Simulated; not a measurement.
**LiAlO: one candidate of a structure search**

Where does this trial cell of LiAlO go when cell and atoms are let free?

Program: an electronic-structure code. Level of theory: DFT PBE, scalar-relativistic, plane waves, PAW. These are calculated values, not measurements.

2 further runs of the same task are left out: 1 that didn't finish, 1 set aside as unsound or not needed.

## Step 1: The structure to begin with

Symmetry: P4/nmm, No. 129, tetragonal system. Conventional cell: a = 3.640 Å, b = 3.640 Å, c = 6.140 Å, α = 90.00°, β = 90.00°, γ = 90.00°. Around Li (site symmetry 4mm) lie 5 O at 2.65 to 2.69 Å and 4 Al at 2.80 Å. Around Al (site symmetry -4m2) lie 4 O at 2.27 Å and 4 Al at 2.57 Å. O (site symmetry 4mm) is surrounded by 4 Al at 2.27 Å and 5 Li at 2.65 to 2.69 Å.

Structure file:

```xyz
6
Lattice="3.6396 0.0000 0.0000 0.0000 3.6396 0.0000 0.0000 0.0000 6.1399" Properties=species:S:1:pos:R:3 pbc="T T T"
Li    1.8198    0.0000    0.9394
Li    0.0000    1.8198    5.2005
Al    0.0000    0.0000    3.0699
Al    1.8198    1.8198    3.0699
O     1.8198    0.0000    4.4268
O     0.0000    1.8198    1.7130
```

Recipe of the guess: species swapped into a database cell of NaZnSb (P4/nmm, No. 129), with Li on the Na sites, Al on the Zn sites and O on the Sb sites. Its size is a rough estimate.

## Step 2: Probe: one point on a coarse mesh

input.yaml reads:

```yaml
crystal:
  lattice:
    - [3.63964588, 0.0, 0.0]
    - [0.0, 3.63964588, 0.0]
    - [0.0, 0.0, 6.13985281]
  atoms:
    - { symbol: Li, position: [0.5, 0.0, 0.153] }
    - { symbol: Li, position: [0.0, 0.5, 0.847] }
    - { symbol: Al, position: [0.0, 0.0, 0.5] }
    - { symbol: Al, position: [0.5, 0.5, 0.5] }
    - { symbol: O, position: [0.5, 0.0, 0.72100002] }
    - { symbol: O, position: [0.0, 0.5, 0.27899998] }
basis:
  ecutwfc: 420
kpoints:
  mp_grid: { grid: [6, 6, 4] }
hamiltonian:
  xc: pbe
scf:
  occupations: { method: gaussian, width: 0.1 }
  lower_state_search: "off"
output:
  forces: true
  stress: true
  eigenvalues: true
```

On the command line:

```sh
$ dft run input.yaml --threads 1 --pin off --max-ram 2560MiB --backend cpu --events-out ev --progress --plain --runs-dir out
```

Standard output (excerpt; [...] marks lines left out):

```text
Warning: RAYON_NUM_THREADS=1 ignored (pool sized by the plan → 1); use --threads N
[...]
Pseudopotentials: kind: paw
Pseudopotential: Li, paw, valence charge 3, recommended cutoff 420 eV (normal), Li.paw
Pseudopotential: Al, paw, valence charge 3, recommended cutoff 420 eV (normal), Al.paw
Pseudopotential: O, paw, valence charge 6, recommended cutoff 420 eV (normal), O.paw
Functional definition: PBE
[...]
Crystal: 6 atoms, lattice volume = 81.335 Å³
Basis set: ecut = 420 eV, 1541 PW (Γ), exchange–correlation on 50×50×90 points (8 copies of the dense FFT grid, shifted against one another)
Bands: 18, of which v1, the nominal top of the filled ones, is band 12 counted from 1 (11 counted from 0)
Symmetry: 16 space group operations
[...]
--- Forces (eV/Å), atoms counted from 1 ---
  atom   1  Li     0.00000000     0.00000000    -0.67791653
  atom   2  Li     0.00000000     0.00000000     0.67791653
  atom   3  Al     0.00000000     0.00000000     0.00000000
  atom   4  Al     0.00000000     0.00000000    -0.00000000
  atom   5  O      0.00000000     0.00000000     0.83362378
  atom   6  O      0.00000000     0.00000000    -0.83362378
[...]
--- Stress (GPa, compression-positive) ---
       -2.033241       0.000000       0.000000
        0.000000      -2.033241       0.000000
        0.000000       0.000000       0.274390
  P = ⅓ Tr σ = -1.2640 GPa (-12.640 kbar)
--- Band table (eV; the first three rows and the last of 30) ---
  k-point 0: bands = ["-41.4175", "-41.4104", "-13.5238", "-13.1307", "-2.5931", "0.4906", "0.4906", "1.3201", "1.3916", "1.3916", "2.4788", "4.2808", "7.7967", "7.9946", "8.6032", "8.6032", "11.0864", "12.3244"]
[...]
```

Wall time 2.1 s (1 thread of Arm Neoverse V2, shared host); peak memory 0.32 GiB.

From the probe: pressure -1.3 GPa, largest force 0.83 eV/Å, gap on this mesh 0.17 eV. A cheap, loose relaxation comes first.

## Step 3: Rough relaxation on the coarse mesh

input.yaml: that of step 2 with these lines changed.

```diff
@@ -25 +25,6 @@
   eigenvalues: true
+relax:
+  adjacent_minimum: "off"
+  f_tol: 0.04
+  max_steps: 70
+  cell: { stress_tol: 0.4 }
```

On the command line:

```sh
$ dft run input.yaml --threads 1 --pin off --max-ram 2560MiB --backend cpu --events-out ev --progress --plain --runs-dir out
```

Standard output:

```text
Warning: RAYON_NUM_THREADS=1 ignored (pool sized by the plan → 1); use --threads N
Engine: dft, aarch64-unknown-linux-gnu
Pseudopotentials: kind: paw
Pseudopotential: Li, paw, valence charge 3, recommended cutoff 420 eV (normal), Li.paw
Pseudopotential: Al, paw, valence charge 3, recommended cutoff 420 eV (normal), Al.paw
Pseudopotential: O, paw, valence charge 6, recommended cutoff 420 eV (normal), O.paw
Functional definition: PBE
  parameter kappa = 0.804
  parameter beta = 0.06672455060314922
  exchange = pbe_x(kappa = kappa, mu = beta*pi^2/3)
  correlation = pbe_c(beta = beta)
Crystal: 6 atoms, lattice volume = 81.335 Å³
Basis set: ecut = 420 eV, 1541 PW (Γ), exchange–correlation on 50×50×90 points (8 copies of the dense FFT grid, shifted against one another)
Bands: 18, of which v1, the nominal top of the filled ones, is band 12 counted from 1 (11 counted from 0)
Symmetry: 16 space group operations
Space group: P4/nmm (ITA 129), of the structure as read, at distance tolerance 4.3e-5 Å
k-points: 30 of 144
Non-local potential: Li, projectors of the file, l = 0: 3, l = 1: 2, l = 2: 1
Non-local potential: Al, projectors of the file, l = 0: 2, l = 1: 2, l = 2: 1
Non-local potential: O, projectors of the file, l = 0: 2, l = 1: 2, l = 2: 1
PAW form: soft (Blöchl's): semilocal exchange-correlation on the pseudo side does not see the compensation charge
PAW one-centre angular grid: Li, 110 points (default); XC on 64 Gauss nodes
PAW one-centre angular grid: Al, 110 points (default); XC on 64 Gauss nodes
PAW one-centre angular grid: O, 110 points (default); XC on 64 Gauss nodes
Initial density: superposition of atomic densities (neutral atoms: chi_scale 0, normalization atom), corrected by the library's trained network
Initial wavefunctions: pseudopotential atomic-orbital guess
Functional: x = pbe(κ = 0.804, μ = 0.2195149727645171), c = pbe(β = 0.06672455060314922)
SCF iter   1: F=—  HF=-2618.033087 eV  |F-HF|=—  |Δ(HF+E_count)|=         —  Δρ=6.63e-3  dr2=2.54e-2  ethr=1.77e-3  ⟨swp⟩=5.7  Hψ=3007  notcnv=0
preconditioner: auto → none  [insulator: Δε(μ)=0.170 eV  Ē_g=7.575 eV  σ=0.100 eV  W_gap=0.76  n_scr=16 (ndim 8)  ℏωp=16.5 eV  f_vac=0.000  D(μ)=0.92/eV (n_scr^D=2)  ε∞_Penn≈5.7]
SCF iter   2: F=—  HF=-2618.028021 eV  |F-HF|=—  |Δ(HF+E_count)|=   5.07e-3  Δρ=3.05e-3  dr2=3.30e-3  ethr=1.06e-4  ⟨swp⟩=1.0  Hψ=780  notcnv=0
SCF iter   3: F=—  HF=-2618.027942 eV  |F-HF|=—  |Δ(HF+E_count)|=   7.91e-5  Δρ=5.14e-4  dr2=4.68e-4  ethr=1.38e-5  ⟨swp⟩=2.8  Hψ=785  notcnv=0
SCF iter   4: F=—  HF=-2618.027875 eV  |F-HF|=—  |Δ(HF+E_count)|=   6.68e-5  Δρ=1.46e-4  dr2=7.47e-6  ethr=1.95e-6  ⟨swp⟩=2.0  Hψ=690  notcnv=0
SCF iter   5: F=—  HF=-2618.027947 eV  |F-HF|=—  |Δ(HF+E_count)|=   7.25e-5  Δρ=2.38e-5  dr2=2.89e-7  ethr=3.11e-8  ⟨swp⟩=2.1  Hψ=735  notcnv=0
SCF iter   6: F=-2618.027948 eV  HF=-2618.027948 eV  |F-HF|=2.30e-9  |Δ(HF+E_count)|=   3.19e-7  Δρ=3.29e-6  dr2=4.35e-9  ethr=4.17e-10  ⟨swp⟩=8.0  Hψ=2575  notcnv=0
SCF 1 converged in 6 iterations: F = -2618.027948 eV  dr2 = 4.35e-9
relax step   1: F+E_penalty+E_count = -2618.02794764 eV  Δ(F+E_penalty+E_count) = +0.000e0 eV  max|allowed force component| = 8.336e-1 eV/Å  Δτ_max = 0.0000 Å  P = -1.264 GPa  Ω = 81.335 Å³  (6 SCF iters, dr2 threshold 1.00e-7 eV, accepted)
Crystal: 6 atoms, lattice volume = 77.217 Å³
Basis set: ecut = 420 eV, 1513 PW (Γ), exchange–correlation on 50×50×90 points (8 copies of the dense FFT grid, shifted against one another)
Initial density: handed on by an earlier stage of this run
Initial wavefunctions: those handed on with the density
iter 1 solved again at ethr=6.63e-4 eV; its pass at ethr=3.10e-3 eV (dr2=1.59e-1 eV) is discarded
SCF iter   1: F=—  HF=-2618.485279 eV  |F-HF|=—  |Δ(HF+E_count)|=         —  Δρ=1.70e-2  dr2=1.60e-1  ethr=6.63e-4  ⟨swp⟩=1.0  Hψ=3275  notcnv=0
preconditioner: auto → none  [insulator: Δε(μ)=0.213 eV  Ē_g=7.787 eV  σ=0.100 eV  W_gap=0.87  n_scr=16 (ndim 8)  ℏωp=16.9 eV  f_vac=0.000  D(μ)=0.24/eV (n_scr^D=0)  ε∞_Penn≈5.7]
SCF iter   2: F=—  HF=-2618.464573 eV  |F-HF|=—  |Δ(HF+E_count)|=   2.07e-2  Δρ=6.73e-3  dr2=1.75e-2  ethr=6.63e-4  ⟨swp⟩=2.7  Hψ=831  notcnv=0
SCF iter   3: F=—  HF=-2618.467568 eV  |F-HF|=—  |Δ(HF+E_count)|=   3.00e-3  Δρ=1.61e-3  dr2=1.32e-3  ethr=7.30e-5  ⟨swp⟩=2.6  Hψ=820  notcnv=0
SCF iter   4: F=—  HF=-2618.468003 eV  |F-HF|=—  |Δ(HF+E_count)|=   4.34e-4  Δρ=3.76e-4  dr2=8.40e-5  ethr=5.51e-6  ⟨swp⟩=2.4  Hψ=730  notcnv=0
SCF iter   5: F=—  HF=-2618.468145 eV  |F-HF|=—  |Δ(HF+E_count)|=   1.42e-4  Δρ=3.68e-5  dr2=1.37e-6  ethr=3.50e-7  ⟨swp⟩=2.3  Hψ=768  notcnv=0
SCF iter   6: F=-2618.468145 eV  HF=-2618.468145 eV  |F-HF|=5.98e-9  |Δ(HF+E_count)|=   6.74e-7  Δρ=5.21e-6  dr2=2.13e-8  ethr=2.50e-9  ⟨swp⟩=5.7  Hψ=2392  notcnv=0
SCF 2 converged in 6 iterations: F = -2618.468145 eV  dr2 = 2.13e-8
relax step   2: F+E_penalty+E_count = -2618.46814546 eV  Δ(F+E_penalty+E_count) = -4.402e-1 eV  max|allowed force component| = 1.336e0 eV/Å  Δτ_max = 0.1950 Å  P = -1.400 GPa  Ω = 77.217 Å³  energy of the carried Pulay correction = +7.994e-3 eV  (6 SCF iters, dr2 threshold 6.00e-7 eV, accepted)
Crystal: 6 atoms, lattice volume = 72.212 Å³
Basis set: ecut = 420 eV, 1415 PW (Γ), exchange–correlation on 50×50×90 points (8 copies of the dense FFT grid, shifted against one another)
iter 1 solved again at ethr=1.40e-3 eV; its pass at ethr=3.10e-3 eV (dr2=3.36e-1 eV) is discarded
SCF iter   1: F=—  HF=-2619.045694 eV  |F-HF|=—  |Δ(HF+E_count)|=         —  Δρ=2.33e-2  dr2=3.38e-1  ethr=1.40e-3  ⟨swp⟩=1.0  Hψ=3307  notcnv=0
preconditioner: auto → none  [insulator: Δε(μ)=0.179 eV  Ē_g=10.979 eV  σ=0.100 eV  W_gap=0.78  n_scr=16 (ndim 8)  ℏωp=19.5 eV  f_vac=0.000  D(μ)=0.80/eV (n_scr^D=2)  ε∞_Penn≈4.2]
SCF iter   2: F=—  HF=-2618.978338 eV  |F-HF|=—  |Δ(HF+E_count)|=   6.74e-2  Δρ=8.65e-3  dr2=3.25e-2  ethr=1.40e-3  ⟨swp⟩=2.8  Hψ=865  notcnv=0
SCF iter   3: F=—  HF=-2618.976801 eV  |F-HF|=—  |Δ(HF+E_count)|=   1.54e-3  Δρ=1.74e-3  dr2=1.52e-3  ethr=1.35e-4  ⟨swp⟩=2.3  Hψ=921  notcnv=0
SCF iter   4: F=—  HF=-2618.977149 eV  |F-HF|=—  |Δ(HF+E_count)|=   3.47e-4  Δρ=3.84e-4  dr2=7.91e-5  ethr=6.32e-6  ⟨swp⟩=2.3  Hψ=711  notcnv=0
SCF iter   5: F=—  HF=-2618.977140 eV  |F-HF|=—  |Δ(HF+E_count)|=   8.40e-6  Δρ=4.26e-5  dr2=1.76e-6  ethr=3.30e-7  ⟨swp⟩=2.0  Hψ=708  notcnv=0
SCF iter   6: F=-2618.977141 eV  HF=-2618.977141 eV  |F-HF|=3.28e-8  |Δ(HF+E_count)|=   7.10e-7  Δρ=8.11e-6  dr2=3.28e-8  ethr=2.50e-9  ⟨swp⟩=6.8  Hψ=2549  notcnv=0
SCF 3 converged in 6 iterations: F = -2618.977141 eV  dr2 = 3.28e-8
relax step   3: F+E_penalty+E_count = -2618.97714096 eV  Δ(F+E_penalty+E_count) = -5.090e-1 eV  max|allowed force component| = 8.188e-1 eV/Å  Δτ_max = 0.1901 Å  P = +0.270 GPa  Ω = 72.212 Å³  energy of the carried Pulay correction = +1.829e-2 eV  (6 SCF iters, dr2 threshold 6.00e-7 eV, accepted)
[... 12 lines left out ...]
relax step   4: F+E_penalty+E_count = -2619.02440291 eV  Δ(F+E_penalty+E_count) = -4.726e-2 eV  max|allowed force component| = 9.995e-1 eV/Å  Δτ_max = 0.1949 Å  P = -0.648 GPa  Ω = 71.992 Å³  energy of the carried Pulay correction = +1.876e-2 eV  (7 SCF iters, dr2 threshold 6.00e-7 eV, accepted)
[... 12 lines left out ...]
relax step   5: F+E_penalty+E_count = -2619.05994853 eV  Δ(F+E_penalty+E_count) = -3.555e-2 eV  max|allowed force component| = 4.513e-1 eV/Å  Δτ_max = 0.1146 Å  P = -3.807 GPa  Ω = 73.951 Å³  energy of the carried Pulay correction = +1.464e-2 eV  (7 SCF iters, dr2 threshold 6.00e-7 eV, accepted)
[... 12 lines left out ...]
relax step   6: F+E_penalty+E_count = -2619.12722805 eV  Δ(F+E_penalty+E_count) = -6.728e-2 eV  max|allowed force component| = 3.086e-1 eV/Å  Δτ_max = 0.0807 Å  P = -0.699 GPa  Ω = 71.329 Å³  energy of the carried Pulay correction = +2.017e-2 eV  (7 SCF iters, dr2 threshold 6.00e-7 eV, accepted)
[... 11 lines left out ...]
relax step   7: F+E_penalty+E_count = -2619.14357214 eV  Δ(F+E_penalty+E_count) = -1.634e-2 eV  max|allowed force component| = 2.328e-3 eV/Å  Δτ_max = 0.0384 Å  P = -0.007 GPa  Ω = 70.296 Å³  energy of the carried Pulay correction = +2.241e-2 eV  (6 SCF iters, dr2 threshold 6.00e-7 eV, accepted)
[... 12 lines left out ...]
relax step   8: F+E_penalty+E_count = -2619.13295151 eV  Δ(F+E_penalty+E_count) = +1.062e-2 eV  max|allowed force component| = 1.553e-3 eV/Å  Δτ_max = 0.0000 Å  P = -0.309 GPa  Ω = 70.296 Å³  stress off target by 6.13e-1 GPa  SCF on the basis re-selected at this cell (its energy is not comparable with the rows above)  (6 SCF iters)
[... 13 lines left out ...]
relax step   9: F+E_penalty+E_count = -2619.13410099 eV  Δ(F+E_penalty+E_count) = -1.149e-3 eV  max|allowed force component| = 1.690e-2 eV/Å  Δτ_max = 0.0046 Å  P = -0.013 GPa  Ω = 69.986 Å³  energy of the carried Pulay correction = +7.611e-4 eV  (6 SCF iters, dr2 threshold 6.00e-7 eV, accepted)
iter 1 solved again at ethr=1.12e-7 eV; its pass at ethr=3.10e-3 eV (dr2=2.68e-5 eV) is discarded
SCF iter   1: F=—  HF=-2619.133534 eV  |F-HF|=—  |Δ(HF+E_count)|=         —  Δρ=3.59e-5  dr2=1.37e-7  ethr=1.12e-7  ⟨swp⟩=2.6  Hψ=4204  notcnv=0
preconditioner: auto → none  [insulator: Δε(μ)=0.120 eV  Ē_g=10.972 eV  σ=0.100 eV  W_gap=0.51  n_scr=16 (ndim 8)  ℏωp=19.9 eV  f_vac=0.000  D(μ)=1.46/eV (n_scr^D=6)  ε∞_Penn≈4.3]
SCF iter   2: F=—  HF=-2619.133389 eV  |F-HF|=—  |Δ(HF+E_count)|=   1.45e-4  Δρ=1.74e-5  dr2=3.05e-8  ethr=5.72e-10  ⟨swp⟩=2.0  Hψ=907  notcnv=0
iter 3 did not close the SCF: its close was put off for the readings that it lacked (scf_convergence_deferred on its scf_iter line)
SCF iter   3: F=-2619.133389 eV  HF=-2619.133389 eV  |F-HF|=7.61e-9  |Δ(HF+E_count)|=   9.23e-8  Δρ=4.61e-6  dr2=2.56e-9  ethr=1.27e-10  ⟨swp⟩=2.1  Hψ=843  notcnv=0
iter 4 did not close the SCF: its close was put off for the readings that it lacked (scf_convergence_deferred on its scf_iter line)
SCF iter   4: F=-2619.133389 eV  HF=-2619.133389 eV  |F-HF|=1.45e-10  |Δ(HF+E_count)|=   8.32e-9  Δρ=6.45e-7  dr2=9.78e-11  ethr=1.07e-11  ⟨swp⟩=2.0  Hψ=843  notcnv=0
iter 5 did not close the SCF: its close was put off for the readings that it lacked (scf_convergence_deferred on its scf_iter line)
SCF iter   5: F=-2619.133389 eV  HF=-2619.133389 eV  |F-HF|=7.28e-12  |Δ(HF+E_count)|=  1.52e-10  Δρ=1.78e-7  dr2=1.34e-11  ethr=1.00e-12  ⟨swp⟩=2.0  Hψ=788  notcnv=0
SCF iter   6: F=-2619.133389 eV  HF=-2619.133389 eV  |F-HF|=1.36e-12  |Δ(HF+E_count)|=  1.18e-11  Δρ=5.02e-8  dr2=7.92e-13  ethr=1.00e-12  ⟨swp⟩=1.0  Hψ=1200  notcnv=0
SCF 10 converged in 6 iterations: F = -2619.133389 eV  dr2 = 7.92e-13
relax step  10: F+E_penalty+E_count = -2619.13338915 eV  Δ(F+E_penalty+E_count) = +7.118e-4 eV  max|allowed force component| = 1.690e-2 eV/Å  Δτ_max = 0.0000 Å  P = -0.025 GPa  Ω = 69.986 Å³  stress off target by 1.08e-1 GPa  SCF on the basis re-selected at this cell (its energy is not comparable with the rows above)  (6 SCF iters)
basis re-selected at this cell: Δ(F+E_penalty+E_count) = +7.118e-4 eV, ΔP = -0.013 GPa vs the last step (what re-selecting the basis moved, of the pressure what is left beyond the Pulay correction that the steps carried, after the strain that the cell walked since its last selection, with what the two solves' SCF thresholds leave and, on support functions, any second-order correction that the steps lacked; it is no measure of the basis error at this ecutwfc). This SCF's stress stands 1.08e-1 GPa from its target on what of the cell is left free (relax.cell.stress_tol is 4.00e-1 GPa) and its largest allowed force component is 1.69e-2 eV/Å (relax.f_tol is 4.00e-2 eV/Å): within both
SCF converged after 6 iterations
Free energy (F): -2619.133389 eV
Harris-Foulkes:  -2619.133389 eV  (|F-HF|=1.36e-12)
Internal energy: -2619.126073 eV  (E = F + TS)
E sigma→0 (E₀):  -2619.129731 eV
Entropy (-TS):   -0.007316 eV (-1.219 meV/atom)
Fermi energy:    6.204378 eV
--- Per-component energies (eV) ---
  E_band       = -167.792148
  E_kinetic    = 438.657786
  E_local      = -1020.942722  (includes V_loc(G=0)·N_el)
  E_nonlocal   = 50.655103
  E_hartree    = 370.781791
  E_xc         = -249.565579
  E_vxc        = -275.193073  (∫ρ·V_xc dr)
  E_paw        = -1291.540949  (= ΣΔE_a)
  E_vpaw       = -102.537532  (= ΣTr[D̂ρ^β])
  E_aug_tail   = 0.004702  (compensation charges beyond the density's cutoff)
  E_ewald      = -917.176205
  E_smearing   = -0.007316  (= −TS)
  E_closure    = -0.000000  (closes the sum)
  Σ components = -2619.133389   (vs F -2619.133389, Δ=0.00e0)
--- Forces (eV/Å), atoms counted from 1 ---
  atom   1  Li     0.00000000     0.00000000    -0.01689631
  atom   2  Li     0.00000000     0.00000000     0.01689631
  atom   3  Al     0.00000000     0.00000000     0.00000000
  atom   4  Al     0.00000000     0.00000000    -0.00000000
  atom   5  O      0.00000000     0.00000000     0.00532872
  atom   6  O      0.00000000     0.00000000    -0.00532872
  max |Σ_I F_I| component: 6.94e-18 eV/Å
--- Stress (GPa, compression-positive) ---
       -0.092428       0.000000       0.000000
        0.000000      -0.092428       0.000000
        0.000000       0.000000       0.108467
  P = ⅓ Tr σ = -0.0255 GPa (-0.255 kbar)
--- Band table (eV; the first three rows and the last of 30) ---
  k-point 0: bands = ["-39.5430", "-39.5044", "-11.9011", "-11.5784", "-2.8250", "2.3615", "2.5329", "2.5329", "3.3488", "3.3488", "3.7005", "5.5317", "8.6157", "8.6157", "10.3423", "10.4007", "12.7541", "13.3825"]
  k-point 1: bands = ["-39.5430", "-39.5044", "-11.8609", "-11.6264", "-2.7317", "1.9082", "2.6353", "2.6353", "3.2127", "3.2127", "4.2265", "5.4152", "8.6584", "8.6584", "10.4603", "10.5345", "12.0153", "12.9313"]
  k-point 2: bands = ["-39.5430", "-39.5044", "-11.7869", "-11.7084", "-2.6319", "1.5734", "2.8637", "2.8637", "2.9516", "2.9516", "4.7072", "5.2329", "8.7005", "8.7005", "10.4852", "10.7067", "11.6122", "12.5061"]
  k-point 29: bands = ["-39.5205", "-39.5205", "-11.3910", "-11.3910", "0.6301", "0.6301", "1.1517", "1.1517", "1.2801", "1.2801", "4.8188", "4.8188", "6.4791", "6.4791", "12.2562", "12.2562", "12.4374", "12.4374"]
--- Relaxed structure (8 steps of the walk, 8 accepted, 2 SCFs on fresh bases) ---
  F+E_penalty+E_count = -2619.13338915 eV   max|allowed force component| = 1.690e-2 eV/Å   (the final SCF, on the basis selected at the relaxed cell)
  cell:  # Å, volume = 69.9856 Å³
    - [3.4462719154742483, 8.076659321713288e-34, 0.0]
    - [8.076659321713288e-34, 3.4462719154742483, 0.0]
    - [0.0, 0.0, 5.8926320281894355]
  atoms:
    - { symbol: Li, position: [0.5, -8.199117231942105e-36, 0.10972384149850553] }
    - { symbol: Li, position: [1.0059421141710502e-35, 0.5, 0.8902761585014942] }
    - { symbol: Al, position: [-7.09671491504234e-35, 9.577120128066846e-36, 0.49999999999999994] }
    - { symbol: Al, position: [0.5, 0.5, 0.49999999999999994] }
    - { symbol: O, position: [0.5, -4.891910281242771e-36, 0.788661374738764] }
    - { symbol: O, position: [4.47850941240536e-35, 0.5, 0.21133862526123573] }
```

It took 24 s on 1 thread of Arm Neoverse V2, shared host; peak memory 0.34 GiB.

The steps of the relaxation:

| step | energy from step 1 (eV/cell) | largest force component (eV/Å) | pressure (GPa) | volume (Å³) |
| --- | --- | --- | --- | --- |
| 1 | 0.0000 | 0.8336 | -1.26 | 81.33 |
| 2 | -0.4402 | 1.3364 | -1.40 | 77.22 |
| 3 | -0.9492 | 0.8188 | 0.27 | 72.21 |
| 4 | -0.9965 | 0.9995 | -0.65 | 71.99 |
| 5 | -1.0320 | 0.4513 | -3.81 | 73.95 |
| 6 | -1.0993 | 0.3086 | -0.70 | 71.33 |
| 7 | -1.1156 | 0.0023 | -0.01 | 70.30 |
| 8 | -1.1050 | 0.0016 | -0.31 | 70.30 |
| 9 | -1.1062 | 0.0169 | -0.01 | 69.99 |
| 10 | -1.1054 | 0.0169 | -0.03 | 69.99 |

Step 1 is the start. Steps 8, 10 each repeat the geometry before them on a plane-wave basis chosen anew, so the energy can jump there without any move.

|  | before | after | change |
| --- | --- | --- | --- |
| a (Å) | 3.640 | 3.446 | -5.3 % |
| b (Å) | 3.640 | 3.446 | -5.3 % |
| c (Å) | 6.140 | 5.893 | -4.0 % |
| volume (Å³/atom) | 13.56 | 11.66 | -14.0 % |
| shortest distance (Å) | 2.270 | 1.892 | -16.7 % |
| space group (0.01 Å) | P4/nmm | P4/nmm | same |

The run keeps the 16 symmetry operations of the start, so it could not have lowered the symmetry.

## Step 4: Spin check on a coarse mesh

input.yaml reads:

```yaml
crystal:
  lattice:
    - [3.4462719155, 0.0, 0.0]
    - [0.0, 3.4462719155, 0.0]
    - [0.0, 0.0, 5.8926320282]
  atoms:
    - { symbol: Li, position: [0.5, 0.0, 0.1097238415] }
    - { symbol: Li, position: [0.0, 0.5, 0.8902761585] }
    - { symbol: Al, position: [0.0, 0.0, 0.5] }
    - { symbol: Al, position: [0.5, 0.5, 0.5] }
    - { symbol: O, position: [0.5, 0.0, 0.7886613747], spin: 1.0 }
    - { symbol: O, position: [0.0, 0.5, 0.2113386253], spin: 1.0 }
basis:
  ecutwfc: 420
kpoints:
  mp_grid: { grid: [6, 6, 4] }
hamiltonian:
  xc: pbe
scf:
  occupations: { method: gaussian, width: 0.1 }
  lower_state_search: "off"
output:
  forces: true
  stress: true
  eigenvalues: true
  populations: true
magnetization:
  spin_polarized: true
```

On the command line:

```sh
$ dft run input.yaml --threads 1 --pin off --max-ram 2560MiB --backend cpu --events-out ev --progress --plain --runs-dir out
```

Standard output (excerpt; [...] marks lines left out):

```text
[...]
SCF converged after 16 iterations
Magnetization: -0.0000 μB (12.0000 up, 12.0000 down)
Absolute magnetization: 0.0000 μB (∫|ρ↑−ρ↓|, with the PAW one-centre terms)
Spin contamination: 0.0000 ħ² per cell (⟨S²⟩ above its minimum at these occupations)
[...]
--- Löwdin populations: 6 sites ---
  site symbol       q [e]    m [muB]
     0     Li      2.2468    -0.0000
     1     Li      2.2468    -0.0000
     2     Al      2.6425    -0.0000
     3     Al      2.6425    -0.0000
     4      O      6.9247    -0.0000
     5      O      6.9247    -0.0000
  spilling = 0.015502 (of n_electrons = 24.000000)
```

Run time: 7 s. Hardware: 1 thread of Arm Neoverse V2, shared host; peak memory 0.34 GiB.

Site by site:

| atom | Löwdin electrons |
| --- | --- |
| Li1 | 2.25 |
| Li2 | 2.25 |
| Al3 | 2.64 |
| Al4 | 2.64 |
| O5 | 6.92 |
| O6 | 6.92 |

The Löwdin counts miss 0.37 of the 24 electrons, which the atomic orbitals do not span, so they are no charges.

The same cell is solved with trial moments on O. The largest site moment that stays is 0.00 μB and the cell's total 0.00 μB. The workflow keeps spin only above 0.25 μB on a site, so the next run goes without spin.

(Part 1 of 3 ends here.)
